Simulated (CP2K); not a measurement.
# PM6 run of AlBH2F2 (SMILES F[B](F)[AlH2])

What is the energy change on altering one bond length of AlBH2F2 at PM6? 

Program for the calculation: CP2K 2026.2.

4 further runs of the same task are left out: 4 set aside as unsound or not needed.

### Step 1. The system as given

AlBH2F2: 6 atoms, total charge 0, spin state singlet. As SMILES, `F[B](F)[AlH2]`. The shape comes from GFN2-xTB, which is rough for such elements, and wasn't checked as a minimum.

Bond lengths: F1–B2 1.326 Å, B2–F3 1.326 Å, B2–Al4 2.141 Å, Al4–H5 1.557 Å, Al4–H6 1.557 Å. Angles: F1–B2–F3 110.9°, F1–B2–Al4 124.7°, F3–B2–Al4 124.4°, B2–Al4–H5 120.2°, B2–Al4–H6 120.1°, H5–Al4–H6 119.7°.

### Step 2. Energy and forces at PM6

run.inp reads:

```
&GLOBAL
  PROJECT run
  RUN_TYPE ENERGY_FORCE
  PRINT_LEVEL MEDIUM
&END GLOBAL

&FORCE_EVAL
  METHOD Quickstep
  &DFT
    CHARGE 0
    MULTIPLICITY 1
    &QS
      METHOD PM6
      EPS_DEFAULT 1.0E-10
      &SE
        &COULOMB
          CUTOFF [angstrom] 50
          RC_RANGE [angstrom] 0
        &END COULOMB
        &EXCHANGE
          CUTOFF [angstrom] 50
          RC_RANGE [angstrom] 0
        &END EXCHANGE
      &END SE
    &END QS
    ! no periodic images
    &POISSON
      PERIODIC NONE
      POISSON_SOLVER ANALYTIC
    &END POISSON
    &SCF
      SCF_GUESS ATOMIC
      EPS_SCF 1.0E-07
      MAX_SCF 100
      ADDED_MOS 8
      &DIAGONALIZATION
        ALGORITHM STANDARD
      &END DIAGONALIZATION
      &MIXING
        METHOD DIRECT_P_MIXING
        ALPHA 0.4
      &END MIXING
    &END SCF
    ! extra output
    &PRINT
      &MOMENTS
        PERIODIC F
        REFERENCE COM
        MAX_MOMENT 1
      &END MOMENTS
      &MO ON
        ENERGIES T
        OCCUPATION_NUMBERS T
        NDIGITS 6
        &EACH
          QS_SCF 0
        &END EACH
        ADD_LAST NUMERIC
      &END MO
      &HIRSHFELD OFF
      &END HIRSHFELD
    &END PRINT
  &END DFT
  &SUBSYS
    ! box in angstrom
    &CELL
      ABC [angstrom] 11 11.5 10.3
      PERIODIC NONE
    &END CELL
    &COORD
      F      1.399770    -1.612550     0.036860
      B      0.263650    -0.994570     0.330220
      F     -0.512320    -1.763540     1.082440
      Al    -0.256360     0.976800    -0.323820
      H      0.718270     1.784460    -1.230030
      H     -1.613000     1.609400     0.104320
    &END COORD
    &TOPOLOGY
      &CENTER_COORDINATES
      &END CENTER_COORDINATES
    &END TOPOLOGY
  &END SUBSYS
  ! extra output
  &PRINT
    &FORCES ON
    &END FORCES
  &END PRINT
&END FORCE_EVAL
```

Launch:

```
$ OMP_NUM_THREADS=1 cp2k.psmp -i run.inp -o run.out
```

Output, shortened:

```text
CP2K| version string:                                       CP2K version 2026.2
[...]
 GLOBAL| Method name                                                        CP2K
[...]
 GLOBAL| Run type                                                   ENERGY_FORCE
[...]
                             - Atoms:                                          6
[...]
                             - Spherical basis functions:                     23
[...]
 Number of electrons:                                                         22
[...]
     1 P_Mix/Diag. 0.40E+00    0.0     0.67170888       -35.8635035366 -3.59E+01
[...]
    19 DIIS/Diag.  0.12E-07    0.0     0.00000002       -39.5690273692 -4.26E-14
  *** SCF run converged in    19 steps ***
  Core-core repulsion energy [eV]:                           1001.08778999549759
  Core Hamiltonian energy [eV]:                             -1798.92352248886868
  Two-electron integral energy [eV]:                         -557.78452016331050
  Electronic energy [eV]:                                   -2077.81578257052388
  Total energy [eV]:                                        -1076.72799257502629
  Atomic reference energy [eV]:                              1071.89632234044802
  Heat of formation [kcal/mol]:                              -111.42097138032071
[...]
 SE_DIPOLE| Moment [Debye]          0.55860695      -2.15457489       0.71260879
 SE_DIPOLE| Derivative [a.u.]       0.00000000       0.00000000       0.00000000
 ENERGY| Total FORCE_EVAL ( QS ) energy [hartree]            -39.569027369242008
 FORCES| Atomic forces [hartree/bohr]
 FORCES|   Atom     x               y               z               |f|
 FORCES|      1 -7.71528931E-03  5.46001681E-03  1.47922545E-03   9.56690026E-03
 FORCES|      2 -9.39520282E-03  3.47533429E-02 -1.15717926E-02   3.78149582E-02
 FORCES|      3  4.77019556E-03  6.40313198E-03 -5.37760676E-03   9.62670864E-03
 FORCES|      4  1.21449135E-02 -4.61532214E-02  1.53345233E-02   5.01275012E-02
 FORCES|      5  5.30021781E-03  1.60588380E-04 -2.93098314E-03   6.05877542E-03
 FORCES|      6 -5.10483474E-03 -6.23858619E-04  3.06663382E-03   5.98771912E-03
 FORCES| Sum    -2.22044605E-16 -2.22044605E-16  3.12250226E-17
 FORCES| Total atomic force                                       3.15567133E-16
[...]
```

Run time: 0.42 s. Hardware: 1 thread of Arm Neoverse N1, shared host; peak memory 0.14 GiB.

### Step 3. The distorted shape

qs.inp reads:

```
&GLOBAL
  PROJECT_NAME qs
  RUN_TYPE ENERGY_FORCE
  PRINT_LEVEL MEDIUM
&END

&FORCE_EVAL
  METHOD QS
  &DFT
    CHARGE 0
    MULTIPLICITY 1
    # Quickstep
    &QS
      METHOD PM6
      EPS_DEFAULT 1.0E-10
      &SE
        &COULOMB
          CUTOFF [angstrom] 50
          RC_RANGE [angstrom] 0
        &END
        &EXCHANGE
          CUTOFF [angstrom] 50
          RC_RANGE [angstrom] 0
        &END
      &END
    &END
    # no periodic images
    &POISSON
      PERIODIC NONE
      POISSON_SOLVER ANALYTIC
    &END
    # self-consistent field
    &SCF
      SCF_GUESS ATOMIC
      EPS_SCF 1.0E-07
      MAX_SCF 100
      ADDED_MOS 8
      &DIAGONALIZATION
        ALGORITHM STANDARD
      &END
      &MIXING
        METHOD DIRECT_P_MIXING
        ALPHA 0.4
      &END
    &END
    &PRINT
      &MOMENTS
        PERIODIC F
        REFERENCE COM
        MAX_MOMENT 1
      &END
      &MO ON
        ENERGIES T
        OCCUPATION_NUMBERS T
        NDIGITS 6
        &EACH
          QS_SCF 0
        &END
        ADD_LAST NUMERIC
      &END
      &HIRSHFELD OFF
      &END
    &END
  &END
  &SUBSYS
    &CELL
      ABC [angstrom] 11 11.7 10.5
      PERIODIC NONE
    &END
    &COORD
      F      1.204835    -1.774089     0.218110
      B      0.068715    -1.156109     0.511470
      F     -0.707255    -1.925079     1.263690
      Al    -0.451295     0.815261    -0.142570
      H      0.718270     1.784460    -1.230030
      H     -1.807935     1.447861     0.285570
    &END
    &TOPOLOGY
      &CENTER_COORDINATES
      &END
    &END
  &END
  # extra output
  &PRINT
    &FORCES ON
    &END
  &END
&END
```

Launch:

```
$ OMP_NUM_THREADS=1 cp2k.psmp -i qs.inp > qs.out 2>&1
```

Output, shortened:

```text
CP2K| version string:                                       CP2K version 2026.2
[...]
 GLOBAL| Method name                                                        CP2K
[...]
 GLOBAL| Run type                                                   ENERGY_FORCE
[...]
                             - Atoms:                                          6
[...]
                             - Spherical basis functions:                     23
[...]
 Number of electrons:                                                         22
[...]
     1 P_Mix/Diag. 0.40E+00    0.0     0.64770905       -35.9723828316 -3.60E+01
[...]
    18 DIIS/Diag.  0.68E-07    0.0     0.00000009       -39.5410909627  1.42E-14
  *** SCF run converged in    18 steps ***
  Core-core repulsion energy [eV]:                            992.68722806157041
  Core Hamiltonian energy [eV]:                             -1795.58326460835929
  Two-electron integral energy [eV]:                         -546.14353549115390
  Electronic energy [eV]:                                   -2068.65503235393589
  Total energy [eV]:                                        -1075.96780429236583
  Atomic reference energy [eV]:                              1071.89632234044802
  Heat of formation [kcal/mol]:                               -93.89061173785147
[...]
 SE_DIPOLE| Moment [Debye]          0.66661052      -2.02747730       0.59430070
 SE_DIPOLE| Derivative [a.u.]       0.00000000       0.00000000       0.00000000
 ENERGY| Total FORCE_EVAL ( QS ) energy [hartree]            -39.541090962675277
 FORCES| Atomic forces [hartree/bohr]
 FORCES|   Atom     x               y               z               |f|
 FORCES|      1 -8.00839296E-03  5.75333946E-03  1.49468714E-03   9.97343283E-03
 FORCES|      2 -7.78953393E-03  3.48272614E-02 -1.24611923E-02   3.78007446E-02
 FORCES|      3  4.56131356E-03  6.92607289E-03 -5.51288739E-03   9.95831283E-03
 FORCES|      4  6.45542323E-02 -4.91216528E-03 -3.23637560E-02   7.23794927E-02
 FORCES|      5 -4.94192440E-02 -4.37104577E-02  4.72486194E-02   8.11498480E-02
 FORCES|      6 -3.89837497E-03  1.11594923E-03  1.59452911E-03   4.35720015E-03
 FORCES| Sum     7.35522754E-16 -8.88178420E-16  4.44089210E-16
 FORCES| Total atomic force                                       1.23574668E-15
[...]
```

Wall time 0.42 s (1 thread of Arm Neoverse N1, shared host); peak memory 0.14 GiB.

### Step 4. Outcome

At PM6:

```
                                                          quantity            value
                                         first shape: total energy     -39.56903 Eh
                                        first shape: dipole moment           2.34 D
                                          first shape: HOMO energy        -10.67 eV
                                          first shape: LUMO energy         -0.48 eV
                                        first shape: HOMO–LUMO gap         10.19 eV
            first shape: heat of formation at this unrelaxed shape  -111.4 kcal/mol
                             first shape: largest force on an atom       2.578 eV/Å
                                     distorted shape: total energy     -39.54109 Eh
                                    distorted shape: dipole moment           2.22 D
                                      distorted shape: HOMO energy        -10.33 eV
                                      distorted shape: LUMO energy         -0.51 eV
                                    distorted shape: HOMO–LUMO gap          9.82 eV
        distorted shape: heat of formation at this unrelaxed shape   -93.9 kcal/mol
                         distorted shape: largest force on an atom       4.173 eV/Å
energy change with the Al4–H5 bond stretched from 1.557 to 1.868 Å         0.760 eV
```

In words: With the Al4–H5 bond stretched from 1.557 to 1.868 Å the energy rises by 0.76 eV (17.5 kcal/mol). The first shape isn't relaxed at this level, so the change isn't measured from a minimum. The largest force (first shape) is 2.58 eV/Å: the shape isn't a stationary point for this species at this level.
